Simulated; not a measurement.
**CsB: one candidate of a structure search**

Where does this trial cell of CsB go when cell and atoms are let free?

Computed with an electronic-structure code (DFT PBE, scalar-relativistic, plane waves, PAW, unless a step's input says otherwise).

## 1. The system as given

Symmetry: P6_3/mmc, No. 194, hexagonal system. The conventional cell has a = 4.869 Å, b = 4.869 Å, c = 9.955 Å, α = 90.00°, β = 90.00°, γ = 120.00°. Around Cs (site symmetry -6m2) lie 3 B at 2.81 Å. Around B (site symmetry -6m2) lie 3 Cs at 2.81 Å.

Structure file:

```xyz
4
Lattice="4.8688 0.0000 0.0000 -2.4344 4.2165 0.0000 0.0000 0.0000 9.9554" Properties=species:S:1:pos:R:3 pbc="T T T"
Cs    0.0000    2.8110    2.4889
Cs    2.4344    1.4055    7.4666
B     0.0000    0.0000    2.4889
B     0.0000    0.0000    7.4666
```

The cell is invented: random cell by space group and Wyckoff sites (P6_3/mmc, No. 194). Lengths come from tabulated atomic sizes and are only a guess.

## 2. The guess as it stands, on a coarse mesh

The input, input.yaml:

```yaml
crystal:
  lattice:
    - [4.86875698, 0.0, 0.0]
    - [-2.43437849, 4.21646723, 0.0]
    - [0.0, 0.0, 9.95541664]
  atoms:
    - { symbol: Cs, position: [0.33333333, 0.66666667, 0.25] }
    - { symbol: Cs, position: [0.66666667, 0.33333333, 0.75] }
    - { symbol: B, position: [0.0, 0.0, 0.25] }
    - { symbol: B, position: [0.0, 0.0, 0.75] }
basis:
  ecutwfc: 420
kpoints:
  mp_grid: { grid: [6, 6, 2] }
hamiltonian:
  xc: pbe
scf:
  occupations: { method: gaussian, width: 0.1 }
  lower_state_search: "off"
output:
  forces: true
  stress: true
  eigenvalues: true
```

The run is started by

```sh
dft run input.yaml --threads 1 --pin off --max-ram 2048MiB --backend cpu --events-out ev --progress --plain --runs-dir out
```

Output, shortened:

```text
[...]
SCF converged after 8 iterations
Free energy (F): -11642.920959 eV
[...]
E sigma→0 (E₀):  -11642.882284 eV
Entropy (-TS):   -0.077348 eV (-19.337 meV/atom)
Fermi energy:    2.295636 eV
[...]
--- Forces (eV/Å), atoms counted from 1 ---
  atom   1  Cs    -0.00000000     0.00000000    -0.00000000
  atom   2  Cs    -0.00000000    -0.00000000     0.00000000
  atom   3  B     -0.00000000    -0.00000000     0.00000000
  atom   4  B      0.00000000     0.00000000    -0.00000000
[...]
--- Stress (GPa, compression-positive) ---
        3.452403       0.000000       0.000000
        0.000000       3.452403       0.000000
        0.000000       0.000000      -1.161134
  P = ⅓ Tr σ = 1.9146 GPa (19.146 kbar)
--- Band table (eV; the first three rows and the last of 14) ---
  k-point 0: bands = ["-19.8956", "-19.8924", "-6.8526", "-6.7780", "-6.7780", "-6.7733", "-6.7733", "-6.7488", "-3.2519", "-3.1414", "2.1733", "2.1733", "2.2150", "2.2150", "2.2949", "3.2332", "3.7376", "6.6168", "6.6242", "7.1475"]
[...]
```

It took 3.5 s on 1 thread of Arm Neoverse V2, shared host; peak memory 0.41 GiB.

From the probe: pressure 1.9 GPa, largest force 0.00 eV/Å, gap on this mesh none (metal). A guess like this is first relaxed loosely on the coarse mesh.

## 3. A loose first relaxation

input.yaml: that of step 2 with these lines changed.

```diff
@@ -23 +23,6 @@
   eigenvalues: true
+relax:
+  adjacent_minimum: "off"
+  f_tol: 0.04
+  max_steps: 70
+  cell: { stress_tol: 0.4 }
```

The run is started by

```sh
dft run input.yaml --threads 1 --pin off --max-ram 2048MiB --backend cpu --events-out ev --progress --plain --runs-dir out
```

Output:

```text
Warning: RAYON_NUM_THREADS=1 ignored (pool sized by the plan → 1); use --threads N
Engine: dft, aarch64-unknown-linux-gnu
Pseudopotentials: kind: paw
Pseudopotential: Cs, paw, valence charge 9, recommended cutoff 420 eV (normal), Cs.paw
Pseudopotential: B, paw, valence charge 3, recommended cutoff 420 eV (normal), B.paw
Functional definition: PBE
  parameter kappa = 0.804
  parameter beta = 0.06672455060314922
  exchange = pbe_x(kappa = kappa, mu = beta*pi^2/3)
  correlation = pbe_c(beta = beta)
Crystal: 4 atoms, lattice volume = 204.374 Å³
Basis set: ecut = 420 eV, 3999 PW (Γ), exchange–correlation on 72×72×144 points (8 copies of the dense FFT grid, shifted against one another)
Bands: 16, of which v1, the nominal top of the filled ones, is band 12 counted from 1 (11 counted from 0)
Symmetry: 24 space group operations
Space group: P63/mmc (ITA 194), of the structure as read, at distance tolerance 5.9e-5 Å
k-points: 14 of 72
Non-local potential: Cs, projectors of the file, l = 0: 3, l = 1: 2, l = 2: 2, l = 3: 2
Non-local potential: B, projectors of the file, l = 0: 2, l = 1: 2, l = 2: 1
PAW form: soft (Blöchl's): semilocal exchange-correlation on the pseudo side does not see the compensation charge
PAW one-centre angular grid: Cs, 194 points (default); XC on 64 Gauss nodes
PAW one-centre angular grid: B, 110 points (default); XC on 64 Gauss nodes
Initial density: superposition of atomic densities (neutral atoms: chi_scale 0, normalization atom), corrected by the library's trained network
Initial wavefunctions: pseudopotential atomic-orbital guess
Functional: x = pbe(κ = 0.804, μ = 0.2195149727645171), c = pbe(β = 0.06672455060314922)
SCF iter   1: F=—  HF=-11642.951807 eV  |F-HF|=—  |Δ(HF+E_count)|=         —  Δρ=8.07e-3  dr2=1.95e-1  ethr=1.77e-3  ⟨swp⟩=6.0  Hψ=1241  notcnv=0
preconditioner: auto → LDOS  [metal: Δε(μ)=0.006 eV  Ē_g=7.283 eV  σ=0.100 eV  W_gap=0.04  n_scr=24 (ndim 8)  ℏωp=11.6 eV  f_vac=0.055  D(μ)=15.62/eV (n_scr^D=172)  β→1.0]
SCF iter   2: F=—  HF=-11642.915458 eV  |F-HF|=—  |Δ(HF+E_count)|=   3.63e-2  Δρ=5.88e-3  dr2=6.08e-2  ethr=8.11e-4  ⟨swp⟩=8.7  Hψ=2235  notcnv=0
automatic band count: the SCF goes on with 20 bands, as 16 were too few: the levels above may hold too much charge
SCF iter   3: F=—  HF=-11642.918650 eV  |F-HF|=—  |Δ(HF+E_count)|=   3.19e-3  Δρ=1.53e-3  dr2=1.13e-2  ethr=2.53e-4  ⟨swp⟩=2.0  Hψ=425  notcnv=0  defer=23
SCF iter   4: F=—  HF=-11642.920894 eV  |F-HF|=—  |Δ(HF+E_count)|=   2.24e-3  Δρ=5.64e-4  dr2=1.68e-3  ethr=4.71e-5  ⟨swp⟩=2.9  Hψ=478  notcnv=0  defer=23
SCF iter   5: F=—  HF=-11642.920915 eV  |F-HF|=—  |Δ(HF+E_count)|=   2.13e-5  Δρ=1.99e-4  dr2=2.70e-4  ethr=7.01e-6  ⟨swp⟩=2.3  Hψ=353  notcnv=0  defer=23
SCF iter   6: F=—  HF=-11642.920937 eV  |F-HF|=—  |Δ(HF+E_count)|=   2.14e-5  Δρ=7.30e-5  dr2=2.98e-5  ethr=1.13e-6  ⟨swp⟩=2.1  Hψ=329  notcnv=0  defer=23
SCF iter   7: F=—  HF=-11642.920957 eV  |F-HF|=—  |Δ(HF+E_count)|=   2.05e-5  Δρ=1.34e-5  dr2=6.32e-7  ethr=1.24e-7  ⟨swp⟩=2.2  Hψ=366  notcnv=0  defer=23
SCF iter   8: F=-11642.920959 eV  HF=-11642.920958 eV  |F-HF|=1.51e-7  |Δ(HF+E_count)|=   1.08e-6  Δρ=3.62e-6  dr2=5.06e-8  ethr=4.17e-10  ⟨swp⟩=10.4  Hψ=1477  notcnv=0
SCF 1 converged in 8 iterations: F = -11642.920959 eV  dr2 = 5.06e-8
relax step   1: F+E_penalty+E_count = -11642.92095853 eV  Δ(F+E_penalty+E_count) = +0.000e0 eV  max|allowed force component| = 1.503e-16 eV/Å  Δτ_max = 0.0000 Å  P = +1.915 GPa  Ω = 204.374 Å³  (8 SCF iters, dr2 threshold 1.00e-7 eV, accepted)
Crystal: 4 atoms, lattice volume = 220.069 Å³
Basis set: ecut = 420 eV, 4335 PW (Γ), exchange–correlation on 72×72×144 points (8 copies of the dense FFT grid, shifted against one another)
Bands: 20, of which v1, the nominal top of the filled ones, is band 12 counted from 1 (11 counted from 0)
Initial density: handed on by an earlier stage of this run
Initial wavefunctions: those handed on with the density
iter 1 solved again at ethr=6.30e-4 eV; its pass at ethr=3.10e-3 eV (dr2=1.51e-1 eV) is discarded
SCF iter   1: F=—  HF=-11643.351672 eV  |F-HF|=—  |Δ(HF+E_count)|=         —  Δρ=6.85e-3  dr2=1.51e-1  ethr=6.30e-4  ⟨swp⟩=1.0  Hψ=1910  notcnv=0
preconditioner: auto → LDOS  [metal: Δε(μ)=0.016 eV  Ē_g=8.533 eV  σ=0.100 eV  W_gap=0.09  n_scr=22 (ndim 8)  ℏωp=11.2 eV  f_vac=0.157  D(μ)=14.48/eV (n_scr^D=148)  β→1.0]
SCF iter   2: F=—  HF=-11643.316694 eV  |F-HF|=—  |Δ(HF+E_count)|=   3.50e-2  Δρ=3.76e-3  dr2=4.59e-2  ethr=6.30e-4  ⟨swp⟩=2.3  Hψ=392  notcnv=0
SCF iter   3: F=—  HF=-11643.319220 eV  |F-HF|=—  |Δ(HF+E_count)|=   2.53e-3  Δρ=2.01e-3  dr2=2.67e-2  ethr=1.91e-4  ⟨swp⟩=2.0  Hψ=330  notcnv=0
SCF iter   4: F=—  HF=-11643.318794 eV  |F-HF|=—  |Δ(HF+E_count)|=   4.27e-4  Δρ=1.18e-3  dr2=8.41e-3  ethr=1.11e-4  ⟨swp⟩=2.1  Hψ=418  notcnv=0
SCF iter   5: F=—  HF=-11643.316734 eV  |F-HF|=—  |Δ(HF+E_count)|=   2.06e-3  Δρ=3.40e-4  dr2=4.90e-4  ethr=3.50e-5  ⟨swp⟩=2.1  Hψ=361  notcnv=0
SCF iter   6: F=—  HF=-11643.316711 eV  |F-HF|=—  |Δ(HF+E_count)|=   2.26e-5  Δρ=4.55e-5  dr2=9.78e-6  ethr=2.04e-6  ⟨swp⟩=2.3  Hψ=408  notcnv=0
SCF iter   7: F=—  HF=-11643.316735 eV  |F-HF|=—  |Δ(HF+E_count)|=   2.36e-5  Δρ=1.11e-5  dr2=3.54e-7  ethr=1.67e-9  ⟨swp⟩=6.3  Hψ=1600  notcnv=0
SCF iter   8: F=-11643.316736 eV  HF=-11643.316736 eV  |F-HF|=3.20e-8  |Δ(HF+E_count)|=   8.95e-7  Δρ=3.91e-6  dr2=3.91e-8  ethr=1.47e-9  ⟨swp⟩=2.9  Hψ=1030  notcnv=0
SCF 2 converged in 8 iterations: F = -11643.316736 eV  dr2 = 3.91e-8
relax step   2: F+E_penalty+E_count = -11643.31673583 eV  Δ(F+E_penalty+E_count) = -3.958e-1 eV  max|allowed force component| = 2.024e-17 eV/Å  Δτ_max = 0.0000 Å  P = +1.140 GPa  Ω = 220.069 Å³  energy of the carried Pulay correction = -1.123e-3 eV  (8 SCF iters, dr2 threshold 4.00e-7 eV, accepted)
Crystal: 4 atoms, lattice volume = 231.434 Å³
Basis set: ecut = 420 eV, 4465 PW (Γ), exchange–correlation on 72×72×144 points (8 copies of the dense FFT grid, shifted against one another)
iter 1 solved again at ethr=2.31e-4 eV; its pass at ethr=3.10e-3 eV (dr2=5.56e-2 eV) is discarded
SCF iter   1: F=—  HF=-11643.645529 eV  |F-HF|=—  |Δ(HF+E_count)|=         —  Δρ=3.44e-3  dr2=5.50e-2  ethr=2.31e-4  ⟨swp⟩=1.1  Hψ=1935  notcnv=0
preconditioner: auto → LDOS  [metal: Δε(μ)=0.021 eV  Ē_g=8.494 eV  σ=0.100 eV  W_gap=0.12  n_scr=22 (ndim 8)  ℏωp=10.9 eV  f_vac=0.118  D(μ)=12.37/eV (n_scr^D=134)  β→1.0]
SCF iter   2: F=—  HF=-11643.631690 eV  |F-HF|=—  |Δ(HF+E_count)|=   1.38e-2  Δρ=1.59e-3  dr2=1.38e-2  ethr=2.29e-4  ⟨swp⟩=2.0  Hψ=325  notcnv=0
SCF iter   3: F=—  HF=-11643.631918 eV  |F-HF|=—  |Δ(HF+E_count)|=   2.28e-4  Δρ=1.02e-3  dr2=6.98e-3  ethr=5.75e-5  ⟨swp⟩=1.0  Hψ=280  notcnv=0
SCF iter   4: F=—  HF=-11643.630964 eV  |F-HF|=—  |Δ(HF+E_count)|=   9.55e-4  Δρ=2.52e-4  dr2=2.19e-4  ethr=2.91e-5  ⟨swp⟩=2.0  Hψ=344  notcnv=0
SCF iter   5: F=—  HF=-11643.631201 eV  |F-HF|=—  |Δ(HF+E_count)|=   2.38e-4  Δρ=5.52e-5  dr2=1.19e-5  ethr=9.14e-7  ⟨swp⟩=2.1  Hψ=442  notcnv=0
SCF iter   6: F=—  HF=-11643.631217 eV  |F-HF|=—  |Δ(HF+E_count)|=   1.57e-5  Δρ=1.54e-5  dr2=1.45e-6  ethr=4.95e-8  ⟨swp⟩=3.0  Hψ=513  notcnv=0
SCF iter   7: F=-11643.631218 eV  HF=-11643.631218 eV  |F-HF|=5.94e-8  |Δ(HF+E_count)|=   1.32e-6  Δρ=4.36e-6  dr2=8.93e-8  ethr=1.67e-9  ⟨swp⟩=7.9  Hψ=1383  notcnv=0
SCF 3 converged in 7 iterations: F = -11643.631218 eV  dr2 = 8.93e-8
relax step   3: F+E_penalty+E_count = -11643.63121841 eV  Δ(F+E_penalty+E_count) = -3.145e-1 eV  max|allowed force component| = 7.401e-17 eV/Å  Δτ_max = 0.0000 Å  P = +0.356 GPa  Ω = 231.434 Å³  energy of the carried Pulay correction = -1.857e-3 eV  (7 SCF iters, dr2 threshold 4.00e-7 eV, accepted)
[... from here on, the SCF cycles and remarks between the steps are left out ...]
relax step   4: F+E_penalty+E_count = -11643.82742856 eV  Δ(F+E_penalty+E_count) = -1.962e-1 eV  max|allowed force component| = 4.216e-17 eV/Å  Δτ_max = 0.0000 Å  P = -0.137 GPa  Ω = 231.435 Å³  energy of the carried Pulay correction = -1.805e-3 eV  (6 SCF iters, dr2 threshold 4.00e-7 eV, accepted)
relax step   5: F+E_penalty+E_count = -11644.00070325 eV  Δ(F+E_penalty+E_count) = -1.733e-1 eV  max|allowed force component| = 8.095e-17 eV/Å  Δτ_max = 0.0000 Å  P = -0.420 GPa  Ω = 224.401 Å³  energy of the carried Pulay correction = -1.279e-3 eV  (6 SCF iters, dr2 threshold 4.00e-7 eV, accepted)
relax step   6: F+E_penalty+E_count = -11644.20300275 eV  Δ(F+E_penalty+E_count) = -2.023e-1 eV  max|allowed force component| = 2.187e-16 eV/Å  Δτ_max = 0.0000 Å  P = -0.682 GPa  Ω = 215.246 Å³  energy of the carried Pulay correction = -5.860e-4 eV  (6 SCF iters, dr2 threshold 4.00e-7 eV, accepted)
relax step   7: F+E_penalty+E_count = -11644.45537935 eV  Δ(F+E_penalty+E_count) = -2.524e-1 eV  max|allowed force component| = 1.527e-16 eV/Å  Δτ_max = 0.0000 Å  P = -0.959 GPa  Ω = 204.608 Å³  energy of the carried Pulay correction = +2.474e-4 eV  (6 SCF iters, dr2 threshold 4.00e-7 eV, accepted)
relax step   8: F+E_penalty+E_count = -11644.76182008 eV  Δ(F+E_penalty+E_count) = -3.064e-1 eV  max|allowed force component| = 7.922e-17 eV/Å  Δτ_max = 0.0000 Å  P = -1.252 GPa  Ω = 193.311 Å³  energy of the carried Pulay correction = +1.173e-3 eV  (6 SCF iters, dr2 threshold 4.00e-7 eV, accepted)
relax step   9: F+E_penalty+E_count = -11645.16435755 eV  Δ(F+E_penalty+E_count) = -4.025e-1 eV  max|allowed force component| = 7.864e-17 eV/Å  Δτ_max = 0.0000 Å  P = -1.579 GPa  Ω = 180.982 Å³  energy of the carried Pulay correction = +2.241e-3 eV  (6 SCF iters, dr2 threshold 4.00e-7 eV, accepted)
relax step  10: F+E_penalty+E_count = -11645.67638177 eV  Δ(F+E_penalty+E_count) = -5.120e-1 eV  max|allowed force component| = 4.048e-17 eV/Å  Δτ_max = 0.0000 Å  P = -1.907 GPa  Ω = 168.477 Å³  energy of the carried Pulay correction = +3.391e-3 eV  (6 SCF iters, dr2 threshold 4.00e-7 eV, accepted)
relax step  11: F+E_penalty+E_count = -11646.33839647 eV  Δ(F+E_penalty+E_count) = -6.620e-1 eV  max|allowed force component| = 1.295e-16 eV/Å  Δτ_max = 0.0000 Å  P = -2.279 GPa  Ω = 155.764 Å³  energy of the carried Pulay correction = +4.638e-3 eV  (6 SCF iters, dr2 threshold 4.00e-7 eV, accepted)
relax step  12: F+E_penalty+E_count = -11647.10688470 eV  Δ(F+E_penalty+E_count) = -7.685e-1 eV  max|allowed force component| = 7.575e-17 eV/Å  Δτ_max = 0.0000 Å  P = -2.588 GPa  Ω = 142.810 Å³  energy of the carried Pulay correction = +6.000e-3 eV  (6 SCF iters, dr2 threshold 4.00e-7 eV, accepted)
relax step  13: F+E_penalty+E_count = -11647.84430821 eV  Δ(F+E_penalty+E_count) = -7.374e-1 eV  max|allowed force component| = 3.759e-17 eV/Å  Δτ_max = 0.0000 Å  P = -2.384 GPa  Ω = 129.499 Å³  energy of the carried Pulay correction = +7.506e-3 eV  (6 SCF iters, dr2 threshold 4.00e-7 eV, accepted)
relax step  14: F+E_penalty+E_count = -11648.84405173 eV  Δ(F+E_penalty+E_count) = -9.997e-1 eV  max|allowed force component| = 2.226e-17 eV/Å  Δτ_max = 0.0000 Å  P = -6.677 GPa  Ω = 115.368 Å³  energy of the carried Pulay correction = +9.230e-3 eV  (6 SCF iters, dr2 threshold 4.00e-7 eV, accepted)
relax step  15: F+E_penalty+E_count = -11650.31307294 eV  Δ(F+E_penalty+E_count) = -1.469e0 eV  max|allowed force component| = 1.219e-17 eV/Å  Δτ_max = 0.0000 Å  P = -2.042 GPa  Ω = 101.294 Å³  energy of the carried Pulay correction = +1.110e-2 eV  (6 SCF iters, dr2 threshold 4.00e-7 eV, accepted)
relax step  16: F+E_penalty+E_count = -11650.15745165 eV  Δ(F+E_penalty+E_count) = +1.556e-1 eV  max|allowed force component| = 7.199e-17 eV/Å  Δτ_max = 0.0000 Å  P = +4.112 GPa  Ω = 97.581 Å³  energy of the carried Pulay correction = +1.164e-2 eV  (6 SCF iters, dr2 threshold 4.00e-7 eV, rejected (line search))
relax step  17: F+E_penalty+E_count = -11650.37827263 eV  Δ(F+E_penalty+E_count) = -6.520e-2 eV  max|allowed force component| = 2.645e-17 eV/Å  Δτ_max = 0.0000 Å  P = -0.400 GPa  Ω = 99.490 Å³  energy of the carried Pulay correction = +1.135e-2 eV  (7 SCF iters, accepted)
relax step  18: F+E_penalty+E_count = -11650.38110608 eV  Δ(F+E_penalty+E_count) = -2.833e-3 eV  max|allowed force component| = 4.684e-17 eV/Å  Δτ_max = 0.0000 Å  P = -0.007 GPa  Ω = 99.260 Å³  energy of the carried Pulay correction = +1.138e-2 eV  (4 SCF iters, dr2 threshold 4.00e-7 eV, accepted)
Basis set: ecut = 420 eV, 1943 PW (Γ), exchange–correlation on 80×80×48 points (8 copies of the dense FFT grid, shifted against one another)
Initial wavefunctions: pseudopotential atomic-orbital guess (no wavefunctions were taken with the density)
iter 1 solved again at ethr=2.70e-6 eV; its pass at ethr=3.10e-3 eV (dr2=6.47e-4 eV) is discarded
SCF iter   1: F=—  HF=-11650.408571 eV  |F-HF|=—  |Δ(HF+E_count)|=         —  Δρ=5.42e-4  dr2=7.18e-5  ethr=2.70e-6  ⟨swp⟩=2.7  Hψ=2244  notcnv=0
preconditioner: auto → none  [insulator: Δε(μ)=0.232 eV  Ē_g=10.777 eV  σ=0.100 eV  W_gap=0.70  n_scr=8 (ndim 8)  ℏωp=16.7 eV  f_vac=0.000  D(μ)=2.03/eV (n_scr^D=8)  ε∞_Penn≈3.4]
SCF iter   2: F=—  HF=-11650.408836 eV  |F-HF|=—  |Δ(HF+E_count)|=   2.65e-4  Δρ=2.91e-4  dr2=2.94e-5  ethr=2.99e-7  ⟨swp⟩=2.1  Hψ=354  notcnv=0
SCF iter   3: F=—  HF=-11650.408910 eV  |F-HF|=—  |Δ(HF+E_count)|=   7.38e-5  Δρ=1.73e-4  dr2=4.33e-6  ethr=1.22e-7  ⟨swp⟩=2.0  Hψ=335  notcnv=0
SCF iter   4: F=—  HF=-11650.408953 eV  |F-HF|=—  |Δ(HF+E_count)|=   4.30e-5  Δρ=6.56e-5  dr2=5.98e-7  ethr=1.80e-8  ⟨swp⟩=2.3  Hψ=431  notcnv=0
SCF iter   5: F=—  HF=-11650.408959 eV  |F-HF|=—  |Δ(HF+E_count)|=   6.18e-6  Δρ=1.24e-5  dr2=2.16e-8  ethr=2.49e-9  ⟨swp⟩=2.0  Hψ=414  notcnv=0
SCF iter   6: F=-11650.408959 eV  HF=-11650.408959 eV  |F-HF|=2.42e-9  |Δ(HF+E_count)|=   2.62e-7  Δρ=1.24e-6  dr2=2.08e-10  ethr=1.07e-11  ⟨swp⟩=4.2  Hψ=1391  notcnv=0
SCF 19 converged in 6 iterations: F = -11650.408959 eV  dr2 = 2.08e-10
relax step  19: F+E_penalty+E_count = -11650.40895919 eV  Δ(F+E_penalty+E_count) = -2.785e-2 eV  max|allowed force component| = 5.609e-17 eV/Å  Δτ_max = 0.0000 Å  P = +0.239 GPa  Ω = 99.260 Å³  stress off target by 3.82e-1 GPa  SCF on the basis re-selected at this cell (its energy is not comparable with the rows above)  (6 SCF iters)
basis re-selected at this cell: Δ(F+E_penalty+E_count) = -2.785e-2 eV, ΔP = +0.247 GPa vs the last step (what re-selecting the basis moved, of the pressure what is left beyond the Pulay correction that the steps carried, after the strain that the cell walked since its last selection, with what the two solves' SCF thresholds leave and, on support functions, any second-order correction that the steps lacked; it is no measure of the basis error at this ecutwfc). The dense FFT grid was sized anew with the basis: this SCF ran on 40×40×24 points, the steps before it on 36×36×72, so part of this shift can come from that change (see relax.cell in the input reference). This SCF's stress stands 3.82e-1 GPa from its target on what of the cell is left free (relax.cell.stress_tol is 4.00e-1 GPa) and its largest allowed force component is 5.61e-17 eV/Å (relax.f_tol is 4.00e-2 eV/Å): within both
SCF converged after 6 iterations
Free energy (F): -11650.408959 eV
Harris-Foulkes:  -11650.408959 eV  (|F-HF|=2.42e-9)
Internal energy: -11650.398841 eV  (E = F + TS)
E sigma→0 (E₀):  -11650.403900 eV
Entropy (-TS):   -0.010118 eV (-2.530 meV/atom)
Fermi energy:    8.403107 eV
--- Per-component energies (eV) ---
  E_band       = -39.746181
  E_kinetic    = 378.234093
  E_local      = -383.447901  (includes V_loc(G=0)·N_el)
  E_nonlocal   = 83.870964
  E_hartree    = 127.977200
  E_xc         = -411.711734
  E_vxc        = -327.953305  (∫ρ·V_xc dr)
  E_paw        = -10290.367341  (= ΣΔE_a)
  E_vpaw       = -46.404338  (= ΣTr[D̂ρ^β])
  E_aug_tail   = -0.000008  (compensation charges beyond the density's cutoff)
  E_ewald      = -1154.954114
  E_smearing   = -0.010118  (= −TS)
  E_closure    = -0.000000  (closes the sum)
  Σ components = -11650.408959   (vs F -11650.408959, Δ=0.00e0)
--- Forces (eV/Å), atoms counted from 1 ---
  atom   1  Cs     0.00000000     0.00000000     0.00000000
  atom   2  Cs    -0.00000000    -0.00000000    -0.00000000
  atom   3  B     -0.00000000    -0.00000000    -0.00000000
  atom   4  B      0.00000000     0.00000000     0.00000000
  max |Σ_I F_I| component: 1.16e-17 eV/Å
--- Stress (GPa, compression-positive) ---
        0.381794       0.000000      -0.000000
        0.000000       0.381794       0.000000
       -0.000000       0.000000      -0.045538
  P = ⅓ Tr σ = 0.2394 GPa (2.394 kbar)
--- Band table (eV; the first three rows and the last of 14) ---
  k-point 0: bands = ["-15.0707", "-14.5333", "-2.4095", "-2.4095", "-1.0659", "-1.0659", "-0.5611", "-0.4449", "0.1540", "5.3555", "6.2040", "6.2040", "9.3255", "10.1882", "12.5664", "12.7958", "12.7958", "13.5025", "14.4619", "14.4619"]
  k-point 1: bands = ["-14.3526", "-14.3526", "-3.0887", "-3.0887", "-1.2490", "-1.2490", "-1.2490", "-1.2490", "1.6424", "1.6424", "7.8855", "7.8855", "7.8855", "7.8855", "11.7195", "11.7195", "11.7195", "11.7195", "13.4164", "13.4164"]
  k-point 2: bands = ["-15.0406", "-14.5669", "-2.4821", "-2.4039", "-1.3914", "-0.9643", "-0.4105", "-0.1284", "0.1167", "5.3441", "5.9857", "6.2450", "9.4349", "10.5604", "12.1581", "12.5998", "12.6228", "13.5657", "14.2085", "14.3197"]
  k-point 13: bands = ["-14.3474", "-14.3474", "-3.2779", "-3.2779", "-1.4384", "-1.4384", "-0.9735", "-0.9735", "1.8224", "1.8224", "7.7926", "7.7926", "9.4717", "9.4717", "10.8461", "10.8461", "12.1179", "12.1179", "13.1736", "13.1736"]
--- Relaxed structure (18 steps of the walk, 17 accepted, 1 SCFs on fresh bases) ---
  F+E_penalty+E_count = -11650.40895919 eV   max|allowed force component| = 5.609e-17 eV/Å   (the final SCF, on the basis selected at the relaxed cell)
  cell:  # Å, volume = 99.2603 Å³
    - [5.801211490290668, -5.757381098570191e-33, -1.9102831294795106e-33]
    - [-2.900605745145334, 5.023996523317901, -3.638758125285762e-17]
    - [-6.9441094285778e-33, -8.591399201129806e-17, 3.405708669695114]
  atoms:
    - { symbol: Cs, position: [0.33333333333333326, 0.6666666666666665, 0.25] }
    - { symbol: Cs, position: [0.6666666666666666, 0.33333333333333326, 0.75] }
    - { symbol: B, position: [1.925929944387236e-33, 3.851859888774472e-33, 0.25] }
    - { symbol: B, position: [-7.703719777548943e-34, -1.5407439555097887e-33, 0.75] }
```

Wall time 57 s (1 thread of Arm Neoverse V2, shared host); peak memory 0.43 GiB.

Relaxation path:

```csv
step,E - E(step 1) (eV/cell),largest force component (eV/Å),pressure (GPa),volume (Å³)
1,0.0000,0.0000,1.91,204.37
2,-0.3958,0.0000,1.14,220.07
3,-0.7103,0.0000,0.36,231.43
4,-0.9065,0.0000,-0.14,231.43
5,-1.0797,0.0000,-0.42,224.40
6,-1.2820,0.0000,-0.68,215.25
7,-1.5344,0.0000,-0.96,204.61
8,-1.8409,0.0000,-1.25,193.31
9,-2.2434,0.0000,-1.58,180.98
10,-2.7554,0.0000,-1.91,168.48
11,-3.4174,0.0000,-2.28,155.76
12,-4.1859,0.0000,-2.59,142.81
13,-4.9233,0.0000,-2.38,129.50
14,-5.9231,0.0000,-6.68,115.37
15,-7.3921,0.0000,-2.04,101.29
16,-7.2365,0.0000,4.11,97.58
17,-7.4573,0.0000,-0.40,99.49
18,-7.4601,0.0000,-0.01,99.26
19,-7.4880,0.0000,0.24,99.26
```

Step 1 is the start. Step 19 repeats the geometry before it on a plane-wave basis chosen anew for that cell, so its energy need not be comparable with the rows above. Step 16 was tried and not accepted.

|  | before | after | change |
| --- | --- | --- | --- |
| a (Å) | 4.869 | 5.801 | +19.2 % |
| b (Å) | 4.869 | 5.801 | +19.2 % |
| c (Å) | 9.955 | 3.406 | -65.8 % |
| volume (Å³/atom) | 51.09 | 24.82 | -51.4 % |
| shortest distance (Å) | 2.811 | 1.703 | -39.4 % |
| space group (0.01 Å) | P6_3/mmc | P6_3/mmc | same |

The run keeps the 24 symmetry operations of the start, so it could not have lowered the symmetry.

(Part 1 of 2 ends here.)
